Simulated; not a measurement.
# CsBe2: what a guessed cell relaxes into, part 2 of 4

Where does this trial cell of CsBe2 go when cell and atoms are let free?

DFT PBE, scalar-relativistic, plane waves, PAW. The steps go on from the part before.

### Step 5. Relaxation on the finer mesh

The end of the coarse run is made exact in the group found at a tolerance of 0.06 Å and reduced to its primitive cell.

The input, input.yaml:

```yaml
crystal:
  lattice:
    - [3.986176485, 0.0, 0.0]
    - [-1.9930882425, 3.4521301, 0.0]
    - [0.0, 0.0, 5.7812467401]
  atoms:
    - { symbol: Cs, position: [0.0, 0.0, 0.5] }
    - { symbol: Be, position: [0.3333333333, 0.6666666667, 0.0] }
    - { symbol: Be, position: [0.6666666667, 0.3333333333, 0.0] }
basis:
  ecutwfc: 420
kpoints:
  mp_grid: { grid: [12, 12, 8] }
hamiltonian:
  xc: pbe
scf:
  occupations: { method: gaussian, width: 0.1 }
output:
  forces: true
  stress: true
  eigenvalues: true
  write_density: true
  write_potential: true
  elf: true
  volumetric_format: npy
relax:
  adjacent_minimum: "off"
  f_tol: 0.01
  max_steps: 80
  cell: { stress_tol: 0.05 }
```

Command:

```bash
$ dft run input.yaml --threads 1 --pin off --max-ram 2048MiB --backend cpu --events-out ev --progress --plain --runs-dir out
```

What it wrote (excerpt; [...] marks lines left out):

```text
Warning: RAYON_NUM_THREADS=1 ignored (pool sized by the plan → 1); use --threads N
[...]
Pseudopotentials: kind: paw
Pseudopotential: Cs, paw, valence charge 9, recommended cutoff 420 eV (normal), Cs.paw
Pseudopotential: Be, paw, valence charge 2, recommended cutoff 420 eV (normal), Be.paw
Functional definition: PBE
[...]
Crystal: 3 atoms, lattice volume = 79.555 Å³
[...]
  F+E_penalty+E_count = -5853.14710371 eV   max|allowed force component| = 7.401e-17 eV/Å   (the final SCF, on the basis selected at the relaxed cell)
  cell:  # Å, volume = 79.6424 Å³
    - [3.9446676485586614, 1.4280122553430994e-33, 0.0]
    - [-1.9723338242793307, 3.4161823931384263, 0.0]
    - [0.0, 0.0, 5.910073973416216]
  atoms:
    - { symbol: Cs, position: [-8.275065238358934e-36, -4.33919194501367e-35, 0.5000000000000001] }
    - { symbol: Be, position: [0.3333333333333333, 0.6666666666666666, 0.0] }
    - { symbol: Be, position: [0.6666666666666666, 0.3333333333333333, 0.0] }
```

Run time: 21 s. Hardware: 1 thread of Arm Neoverse V2, shared host; peak memory 0.4 GiB.

Step by step:

| step | energy from step 1 (eV/cell) | largest force component (eV/Å) | pressure (GPa) | volume (Å³) |
| --- | --- | --- | --- | --- |
| 1 | 0.0000 | 0.0000 | -0.04 | 79.55 |
| 2 | -0.0065 | 0.0000 | -0.07 | 79.85 |
| 3 | -0.0073 | 0.0000 | 0.00 | 79.64 |
| 4 | -0.0073 | 0.0000 | 0.00 | 79.64 |

Step 1 is the start. Step 4 repeats the geometry before it on a plane-wave basis chosen anew for that cell, so its energy need not be comparable with the rows above.

|  | before | after | change |
| --- | --- | --- | --- |
| a (Å) | 3.986 | 3.945 | -1.0 % |
| b (Å) | 3.986 | 3.945 | -1.0 % |
| c (Å) | 5.781 | 5.910 | +2.2 % |
| volume (Å³/atom) | 26.52 | 26.55 | +0.1 % |
| shortest distance (Å) | 2.301 | 2.277 | -1.0 % |
| space group (0.01 Å) | P6/mmm | P6/mmm | same |

Forces and stress were held to the start's 24 operations: a distortion of lower symmetry was not tested.

Density in a lattice plane of the grid's cell (edges 3.94 and 3.94 Å, at 0.000 of the third edge), which holds Be.

Values in e/Å³, 12 rows by 12 columns:
```
0.05 0.06 0.09 0.14 0.20 0.24 0.24 0.20 0.14 0.09 0.06 0.05
0.07 0.09 0.13 0.18 0.21 0.22 0.22 0.18 0.13 0.09 0.07 0.06
0.11 0.14 0.18 0.19 0.13 0.13 0.19 0.18 0.14 0.11 0.09 0.09
0.16 0.20 0.21 0.13 0.06 0.13 0.22 0.20 0.16 0.14 0.13 0.14
0.22 0.24 0.22 0.13 0.13 0.22 0.24 0.22 0.20 0.18 0.18 0.20
0.25 0.24 0.22 0.19 0.22 0.24 0.25 0.24 0.22 0.19 0.22 0.24
0.22 0.20 0.18 0.18 0.20 0.22 0.24 0.22 0.13 0.13 0.22 0.24
0.16 0.14 0.13 0.14 0.16 0.20 0.22 0.13 0.06 0.13 0.21 0.20
0.11 0.09 0.09 0.11 0.14 0.18 0.19 0.13 0.13 0.19 0.18 0.14
0.07 0.06 0.07 0.09 0.13 0.18 0.22 0.22 0.21 0.18 0.13 0.09
0.05 0.05 0.06 0.09 0.14 0.20 0.24 0.24 0.20 0.14 0.09 0.06
0.04 0.05 0.07 0.11 0.16 0.22 0.25 0.22 0.16 0.11 0.07 0.05
```
Columns run along the first of these edges and rows up along the second, over one cell in 12 and 12 even steps from the bottom left corner. Atoms in the plane (fractional): Be at (0.33, 0.67), Be at (0.67, 0.33).

ELF in the same plane.

Ten even steps from '0' (0.00) to '9' (0.92):
```
112345788999999887542211
123456788999988876532211
334567777666677766543222
456676542222356766544334
677765200000256777655555
788763000001368887766667
998752000003689988777778
999751000036999988777789
999752001479999987556899
999853235899999853235899
999865578999997410025799
998777788999963000015799
987777788998630000025789
776666778886310000036788
655555677765200000256777
443344566765322224567665
322234566777666677776543
111223567888999988765432
111224578899999988754321
111234678999999987643211
```
Columns run along the first of these edges and rows up along the second, over one cell in 24 and 20 even steps from the bottom left corner. Atoms in the plane (fractional): Be at (0.33, 0.67), Be at (0.67, 0.33).

Both are smooth fields of the valence electrons: close to the nuclei they are not physical.

The highest ELF values outside the cores: 0.92 on the Be–Be line, 1.1 Å from Be.

### Step 6. The kicked end on a coarse mesh

The end of the kicked run is made exact in the group found at a tolerance of 0.05 Å and reduced to its primitive cell.

The input, input.yaml:

```yaml
crystal:
  lattice:
    - [3.9014193189, 0.0, 0.0]
    - [0.0487811529, 4.7778266446, 0.0]
    - [0.1473684406, 0.0405542145, 6.9321928818]
  atoms:
    - { symbol: Cs, position: [0.4933761723, 0.4247762084, 0.4118671185] }
    - { symbol: Cs, position: [0.9914280595, 0.9223128841, 0.586754325] }
    - { symbol: Be, position: [0.7549703997, 0.4105004084, 0.9834465826] }
    - { symbol: Be, position: [0.2620362624, 0.1668143306, 0.9991938264] }
    - { symbol: Be, position: [0.7529026598, 0.9132796995, 0.0205091267] }
    - { symbol: Be, position: [0.2452864464, 0.662316469, 0.998229021] }
basis:
  ecutwfc: 420
kpoints:
  mp_grid: { grid: [4, 4, 4] }
hamiltonian:
  xc: pbe
scf:
  occupations: { method: gaussian, width: 0.1 }
  lower_state_search: "off"
output:
  forces: true
  stress: true
  eigenvalues: true
```

Command:

```bash
$ dft run input.yaml --threads 1 --pin off --max-ram 2048MiB --backend cpu --events-out ev --progress --plain --runs-dir out
```

What it wrote (excerpt; [...] marks lines left out):

```text
[...]
SCF converged after 7 iterations
Free energy (F): -11708.616072 eV
[...]
E sigma→0 (E₀):  -11708.608442 eV
Entropy (-TS):   -0.015260 eV (-2.543 meV/atom)
Fermi energy:    7.113195 eV
[...]
--- Forces (eV/Å), atoms counted from 1 ---
  atom   1  Cs     0.10661164    -0.01754006    -0.34167780
  atom   2  Cs    -0.12207376     0.02722691     0.38885758
  atom   3  Be     0.14868120     0.09015130    -0.10150997
[...]
--- Stress (GPa, compression-positive) ---
        0.339608      -0.703975       0.129567
       -0.703975      -2.448582       0.061242
        0.129567       0.061242       5.152825
  P = ⅓ Tr σ = 1.0146 GPa (10.146 kbar)
--- Band table (eV; the first three rows and the last of 36) ---
  k-point 0: bands = ["-16.9457", "-15.7894", "-4.7829", "-3.6378", "-3.3563", "-3.2508", "-1.8494", "-1.7322", "0.7866", "5.0262", "5.3127", "5.8402", "6.2206", "6.9673", "8.3011", "9.2777", "10.0461", "10.1756", "10.3546"]
[...]
```

Run time: 8.2 s. Hardware: 1 thread of Arm Neoverse V2, shared host; peak memory 0.35 GiB.

The probe gives pressure 1.0 GPa, largest force 0.41 eV/Å, gap on this mesh none (metal). A cheap, loose relaxation comes first.

(Part 2 of 4 ends here.)
